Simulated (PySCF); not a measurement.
# C₇H₈: runs on many settings, part 2 of 2

PySCF 2.14.0. Atoms count from 0. Earlier steps stand in the parts before.

**5. NMR shieldings: OPBE/cc-pVDZ in methanol**

What the job is given:

```
{"job": {"kind": "nmr", "xc": "OPBE", "basis": "cc-pVDZ", "solvent": "methanol", "pop": true, "scf": {"damp": 0.2}}, "charge": 0, "multiplicity": 1}
C     -1.304686     1.392773     0.101167
C     -0.994247     0.102215    -0.049719
C     -2.019851    -0.975489    -0.249687
C      0.366462    -0.322534    -0.021989
C      1.261202    -1.313720    -0.081873
C      1.774673     0.020262     0.104595
C      2.759675     0.871836     0.264874
H     -2.325442     1.734727     0.089516
H     -0.541219     2.137961     0.241502
H     -3.023765    -0.560158    -0.241163
H     -1.937643    -1.721742     0.539493
H     -1.853244    -1.478717    -1.201323
H      1.467440    -2.351756    -0.187812
H      3.785463     0.545009     0.291182
H      2.580768     1.927321     0.379325
```

Method: GIAO OPBE/cc-pVDZ NMR shielding, non-relativistic, IEF-PCM methanol.

Log:

```text
damping 0.20 in the first 6 cycles
final grid: 121432 points
cycle   1  E = -271.2737905004  dE =  8.938e-01  |g| = 5.180e-01  |ddm| = 7.877e+00
cycle   2  E = -271.2926717638  dE = -1.888e-02  |g| = 4.642e-01  |ddm| = 1.889e+00
cycle   3  E = -271.2623867365  dE =  3.029e-02  |g| = 5.749e-01  |ddm| = 1.669e+00
cycle   4  E = -271.1395138522  dE =  1.229e-01  |g| = 8.426e-01  |ddm| = 2.159e+00
cycle   5  E = -270.8741942430  dE =  2.653e-01  |g| = 1.290e+00  |ddm| = 3.281e+00
cycle   6  E = -268.9965784288  dE =  1.878e+00  |g| = 2.663e+00  |ddm| = 6.072e+00
cycle   7  E = -258.6543777333  dE =  1.034e+01  |g| = 5.623e+00  |ddm| = 1.353e+01
cycle   8  E = -271.0938098474  dE = -1.244e+01  |g| = 9.673e-01  |ddm| = 1.083e+01
cycle   9  E = -271.1529214020  dE = -5.911e-02  |g| = 8.689e-01  |ddm| = 2.498e+00
cycle  10  E = -271.3441542845  dE = -1.912e-01  |g| = 1.742e-01  |ddm| = 1.401e+00
cycle  11  E = -271.3504194317  dE = -6.265e-03  |g| = 1.027e-01  |ddm| = 4.522e-01
cycle  12  E = -271.3534156708  dE = -2.996e-03  |g| = 2.916e-02  |ddm| = 2.077e-01
cycle  13  E = -271.3536209525  dE = -2.053e-04  |g| = 1.121e-02  |ddm| = 6.087e-02
cycle  14  E = -271.3536516751  dE = -3.072e-05  |g| = 3.985e-03  |ddm| = 2.004e-02
cycle  15  E = -271.3536557705  dE = -4.095e-06  |g| = 6.773e-04  |ddm| = 6.814e-03
cycle  16  E = -271.3536558694  dE = -9.887e-08  |g| = 3.055e-04  |ddm| = 1.423e-03
cycle  17  E = -271.3536558943  dE = -2.497e-08  |g| = 5.745e-05  |ddm| = 5.641e-04
cycle  18  E = -271.3536558951  dE = -7.775e-10  |g| = 1.847e-05  |ddm| = 1.093e-04
converged SCF energy = -271.3536558951

GIAO shielding tensors (ppm)
atom      isotropic    diamagn.    paramagn.     s11        s22        s33       span
  0 C       71.762     257.301    -185.540    -17.806     69.114    163.976    181.781
  1 C       70.434     257.472    -187.038    -26.136     66.604    170.834    196.970
  2 C      175.880     248.517     -72.637    162.392    168.040    197.207     34.814
  3 C       61.271     248.026    -186.755    -34.129     40.852    177.089    211.218
  4 C       74.202     257.915    -183.713     -4.492     31.532    195.565    200.057
  5 C       81.416     254.990    -173.574    -18.649     53.539    209.359    228.008
  6 C      138.815     262.809    -123.994     79.866    146.510    190.069    110.203
  7 H       25.482      30.540      -5.058     22.718     24.768     28.960      6.242
  8 H       25.726      34.691      -8.964     23.503     24.290     29.386      5.883
  9 H       29.690      28.884       0.805     25.756     28.800     34.514      8.758
 10 H       29.448      29.833      -0.385     25.773     28.125     34.447      8.674
 11 H       29.456      29.767      -0.311     25.850     28.032     34.486      8.636
 12 H       23.807      33.966     -10.158     22.056     24.520     24.846      2.790
 13 H       27.924      29.375      -1.451     24.944     27.267     31.561      6.617
 14 H       27.867      35.471      -7.604     24.624     27.582     31.394      6.770
```

Run time: 16 s. Hardware: 1 thread of Arm Neoverse V2, shared host; peak memory 0.77 GiB.

In short: σ C3 61.3, C1 70.4, C0 71.8, C4 74.2, H12 23.81, H7 25.48 ppm.

**6. Spin-spin couplings: PBE0/STO-3G**

Settings changed since step 5:

```diff
@@ -1,2 +1,2 @@
-{"job": {"kind": "nmr", "xc": "OPBE", "basis": "cc-pVDZ", "solvent": "methanol", "pop": true, "scf": {"damp": 0.2}}, "charge": 0, "multiplicity": 1}
+{"job": {"kind": "j", "xc": "PBE0", "basis": "STO-3G", "scf": {"damp": 0.9, "max_cycle": 64}, "grid": 0}, "charge": 0, "multiplicity": 1}
 C     -1.304686     1.392773     0.101167
```

Method: PBE0/STO-3G indirect spin-spin coupling, non-relativistic, gas phase.

Log:

```text
damping 0.90 in the first 6 cycles
final grid: 12568 points
cycle   1  E = -267.7898330044  dE =  1.320e+00  |g| = 2.817e-01  |ddm| = 5.290e+00
cycle   2  E = -267.8009796421  dE = -1.115e-02  |g| = 2.184e-01  |ddm| = 9.876e-02
cycle   3  E = -267.8073199677  dE = -6.340e-03  |g| = 1.728e-01  |ddm| = 7.294e-02
cycle   4  E = -267.8110728880  dE = -3.753e-03  |g| = 1.395e-01  |ddm| = 5.492e-02
cycle   5  E = -267.8133921127  dE = -2.319e-03  |g| = 1.148e-01  |ddm| = 4.228e-02
cycle   6  E = -267.8154186585  dE = -2.027e-03  |g| = 9.986e-02  |ddm| = 3.136e-01
cycle   7  E = -267.8118305746  dE =  3.588e-03  |g| = 1.439e-01  |ddm| = 3.228e-01
cycle   8  E = -267.8185931685  dE = -6.763e-03  |g| = 1.621e-02  |ddm| = 2.020e-01
cycle   9  E = -267.8186768644  dE = -8.370e-05  |g| = 4.075e-03  |ddm| = 2.486e-02
cycle  10  E = -267.8186819125  dE = -5.048e-06  |g| = 1.171e-03  |ddm| = 6.652e-03
cycle  11  E = -267.8186823121  dE = -3.996e-07  |g| = 3.099e-04  |ddm| = 1.809e-03
cycle  12  E = -267.8186823353  dE = -2.325e-08  |g| = 1.726e-04  |ddm| = 5.804e-04
cycle  13  E = -267.8186823439  dE = -8.582e-09  |g| = 2.204e-05  |ddm| = 2.106e-04
cycle  14  E = -267.8186823441  dE = -1.593e-10  |g| = 7.139e-06  |ddm| = 3.876e-05
converged SCF energy = -267.8186823441

Indirect spin-spin couplings (Hz)
  i      j    bonds     total        FC       PSO       DSO        SD
  0 C    1 C    1     58.801    65.909    -7.329     0.222         -
  0 C    2 C    2     -2.896    -2.605    -0.242    -0.048         -
  0 C    3 C    2    -10.020   -10.179     0.159     0.000         -
  0 C    4 C    3     13.283    12.954     0.422    -0.093         -
  0 C    5 C    3     -1.122    -1.076    -0.038    -0.009         -
  0 C    6 C    4      2.256     2.291    -0.017    -0.018         -
  0 C    7 H    1    132.278   132.141    -0.641     0.778         -
  0 C    8 H    1    133.171   133.014    -0.644     0.801         -
  0 C    9 H    3      2.226     2.552    -0.341     0.016         -
  0 C   10 H    3      8.027     8.485    -0.061    -0.397         -
  0 C   11 H    3      8.126     8.582    -0.064    -0.392         -
  0 C   12 H    4     -4.836    -4.533     0.056    -0.359         -
  0 C   13 H    5     -1.164    -0.951     0.015    -0.228         -
  0 C   14 H    5     -1.383    -1.399    -0.057     0.073         -
  1 C    2 C    1     33.062    33.863    -1.032     0.231         -
  1 C    3 C    1     51.147    53.079    -2.257     0.324         -
  1 C    4 C    2    -10.427   -10.212    -0.153    -0.062         -
  1 C    5 C    2      0.370     0.620    -0.219    -0.031         -
  1 C    6 C    3     -2.194    -2.114    -0.033    -0.047         -
  1 C    7 H    2     -9.387    -7.526    -1.478    -0.382         -
  1 C    8 H    2    -10.345    -8.475    -1.508    -0.363         -
  1 C    9 H    2     -4.782    -4.565    -0.124    -0.093         -
  1 C   10 H    2     -9.472    -9.479     0.055    -0.047         -
  1 C   11 H    2     -9.604    -9.618     0.060    -0.047         -
  1 C   12 H    3      3.292     3.605    -0.024    -0.289         -
  1 C   13 H    4      0.901     1.182     0.001    -0.281         -
  1 C   14 H    4      1.701     1.852    -0.088    -0.064         -
  2 C    3 C    2     -1.162    -1.175    -0.011     0.024         -
  2 C    4 C    3      2.163     2.213    -0.038    -0.012         -
  2 C    5 C    3      1.495     1.559    -0.003    -0.062         -
  2 C    6 C    4      0.165     0.221     0.003    -0.058         -
  2 C    7 H    3      3.602     3.740    -0.103    -0.035         -
  2 C    8 H    3      6.490     6.987     0.002    -0.499         -
  2 C    9 H    1    106.014   105.382    -0.104     0.736         -
  2 C   10 H    1    105.741   105.074    -0.083     0.750         -
  2 C   11 H    1    105.672   105.003    -0.081     0.751         -
  2 C   12 H    4     -0.253    -0.174    -0.008    -0.071         -
  2 C   13 H    5      0.155     0.346     0.033    -0.223         -
  3 C    4 C    1     37.066    42.337    -5.510     0.240         -
  3 C    5 C    1     17.286    18.263    -1.244     0.268         -
  3 C    6 C    2     -1.486    -0.383    -1.018    -0.085         -
  3 C    7 H    3     12.213    12.573     0.063    -0.424         -
  3 C    8 H    3      7.875     7.741    -0.031     0.166         -
  3 C    9 H    3      5.628     5.926     0.079    -0.378         -
  3 C   10 H    3      3.513     3.498    -0.092     0.107         -
  3 C   11 H    3      3.552     3.540    -0.086     0.097         -
  3 C   12 H    2    -10.413    -9.057    -0.653    -0.703         -
  3 C   13 H    3      6.991     7.749    -0.307    -0.450         -
  3 C   14 H    3      2.651     2.978    -0.173    -0.154         -
  4 C    5 C    1     20.921    22.305    -1.610     0.225         -
  4 C    6 C    2     -5.119    -4.089    -0.922    -0.108         -
  4 C    7 H    4     -4.757    -4.446     0.068    -0.380         -
  4 C    8 H    4     -5.560    -5.396     0.122    -0.285         -
  4 C    9 H    4     -0.748    -0.443     0.021    -0.325         -
  4 C   10 H    4     -3.112    -3.038    -0.144     0.070         -
  4 C   11 H    4     -3.199    -3.118    -0.137     0.057         -
  4 C   12 H    1    165.036   165.487    -1.406     0.956         -
  4 C   13 H    3      4.651     5.037    -0.165    -0.221         -
  4 C   14 H    3      9.128     9.928    -0.288    -0.513         -
  5 C    6 C    1     70.504    75.849    -5.569     0.224         -
  5 C    7 H    4      0.609     0.867     0.021    -0.279         -
  5 C    8 H    4      0.967     0.862    -0.099     0.205         -
  5 C    9 H    4      0.522     0.782     0.044    -0.304         -
  5 C   12 H    2     -2.292    -1.599    -0.092    -0.602         -
  5 C   13 H    2     -6.591    -5.026    -1.150    -0.415         -
  5 C   14 H    2     -6.492    -4.943    -1.145    -0.404         -
  6 C    7 H    5     -1.322    -1.092    -0.009    -0.222         -
  6 C    8 H    5     -1.113    -1.136    -0.112     0.135         -
  6 C    9 H    5     -0.370    -0.142     0.006    -0.234         -
  6 C   10 H    5     -0.755    -0.546    -0.007    -0.203         -
  6 C   11 H    5     -0.768    -0.559    -0.007    -0.201         -
  6 C   12 H    3     -1.326    -0.623    -0.290    -0.414         -
  6 C   13 H    1    135.172   134.471    -0.083     0.785         -
  6 C   14 H    1    135.157   134.438    -0.080     0.800         -
  7 H    8 H    2     -6.711    -4.061     0.643    -3.293         -
  7 H    9 H    4      0.566    -0.495    -0.411     1.471         -
  7 H   10 H    4     -4.599    -3.575     0.185    -1.209         -
  7 H   11 H    4     -4.669    -3.663     0.180    -1.186         -
  7 H   12 H    5      1.198     2.293     0.170    -1.264         -
  7 H   13 H    6     -0.416     0.470     0.150    -1.035         -
  7 H   14 H    6      0.179     0.657     0.043    -0.521         -
  8 H    9 H    4     -2.232    -0.744     0.185    -1.672         -
  8 H   10 H    4     -4.546    -3.122     0.279    -1.703         -
  8 H   11 H    4     -4.672    -3.253     0.277    -1.697         -
  8 H   12 H    5      1.174     2.278     0.186    -1.290         -
  8 H   14 H    6      1.868     0.691    -0.326     1.503         -
  9 H   10 H    2    -14.146   -12.181     0.577    -2.542         -
  9 H   11 H    2    -14.226   -12.266     0.577    -2.538         -
  9 H   12 H    5     -0.650     0.275     0.191    -1.115         -
  9 H   13 H    6     -0.530     0.223     0.158    -0.910         -
  9 H   14 H    6     -0.400     0.167     0.117    -0.685         -
 10 H   11 H    2    -17.451   -15.639     0.567    -2.378         -
 10 H   12 H    5      1.358     1.239    -0.115     0.234         -
 10 H   13 H    6     -0.410     0.203     0.116    -0.729         -
 10 H   14 H    6     -0.269     0.323     0.117    -0.708         -
 11 H   12 H    5      1.350     1.277    -0.104     0.177         -
 11 H   13 H    6     -0.406     0.208     0.117    -0.731         -
 11 H   14 H    6     -0.253     0.331     0.114    -0.699         -
 12 H   13 H    4      1.397     2.165    -0.012    -0.756         -
 12 H   14 H    4     -0.838     0.870     0.131    -1.839         -
 13 H   14 H    2     -6.651    -4.079     0.879    -3.451         -
```

It took 2.2 s on 1 thread of Arm Neoverse V2, shared host.

The run ended normally, but its values are not to be used for the molecule: the state lies near a triplet instability (lowest triplet Hessian root 0.041 Eh), which can inflate the couplings, so they are set aside; grid level 0 is too coarse; the basis STO-3G is minimal. Its HOMO lies at -3.78 eV, against -5.39 eV in step 4 (B97-2/6-31G-J), a different level, so the two don't compare directly.

**7. Side by side: NMR shifts**

Isotropic shieldings (ppm) of some atoms, chosen among heavy atoms and hydrogens apart, with basis size and wall time:

| run | C3 | C1 | C0 | C4 | C5 | H13 | H14 | functions | time |
| --- | --- | --- | --- | --- | --- | --- | --- | --- | --- |
| PBE0/pcSseg-1 | 39.3 | 49.8 | 51.4 | 53.6 | 61.5 | 27.63 | 27.67 | 159 | 14 s |
| OPBE/cc-pVDZ in methanol | 61.3 | 70.4 | 71.8 | 74.2 | 81.4 | 27.92 | 27.87 | 138 | 16 s |

**8. What came out**

What follows sums up all 2 parts.

| quantity | value |
| --- | --- |
| ¹³C shifts against TMS (PBE0/pcSseg-1) | 147.7, 137.1, 135.5, 133.3, 125.4, 66.0, 23.3 ppm |
| ¹H shifts against TMS (PBE0/pcSseg-1, means over atoms taken as alike) | 7.80, 6.09, 5.91, 4.08, 4.05, 2.19 ppm |
| lowest singlet (PBE0/def2-SVPD) | 3.61 eV (343 nm), f = 0.098 |
| brightest single state of those computed | state 4, 6.07 eV, f = 0.321 |
| lowest triplet | 2.47 eV |
| largest coupling of the table (B97-2/6-31G-J) | ¹J(C,H) C4–H12, 221.6 Hz |
| range of the shielding of C3 | 39.3 to 61.3 ppm |
| property runs in this session | 5, of which 0 failed and 1 gave unsound results |

In words: Single values in the summary come from the first run of each kind that ended normally (PBE0/pcSseg-1; PBE0/def2-SVPD; B97-2/6-31G-J), which need not be the best level. H12 (hydrogen on an alkene CH) lies farthest downfield among hydrogen, at 7.80 ppm; olefinic region. At PBE0/pcSseg-1: The widest tensor belongs to C5: span 264 ppm, with a paramagnetic part of -198 ppm. The first singlet state (HOMO→LUMO 0.96) lies at 3.61 eV and is bright; of the 6 states computed, the strongest absorption comes from state 4 at 6.07 eV. The lowest triplet lies 1.14 eV below the lowest singlet (triplets in Tamm-Dancoff, singlets in full TDDFT). States above −ε(HOMO) lie where TDDFT describes them poorly and they hang on the basis; the brightest is among them. Of the pairs tabulated at B97-2/6-31G-J, C4–H12 couples most strongly (221.6 Hz; Fermi contact 221.6 Hz). Couplings across rotatable bonds belong to this one conformer; where others are populated, the observed values are averages. Across the 2 runs the shielding of C3 moves most, between 39.3 (PBE0/pcSseg-1) and 61.3 ppm (OPBE/cc-pVDZ in methanol).
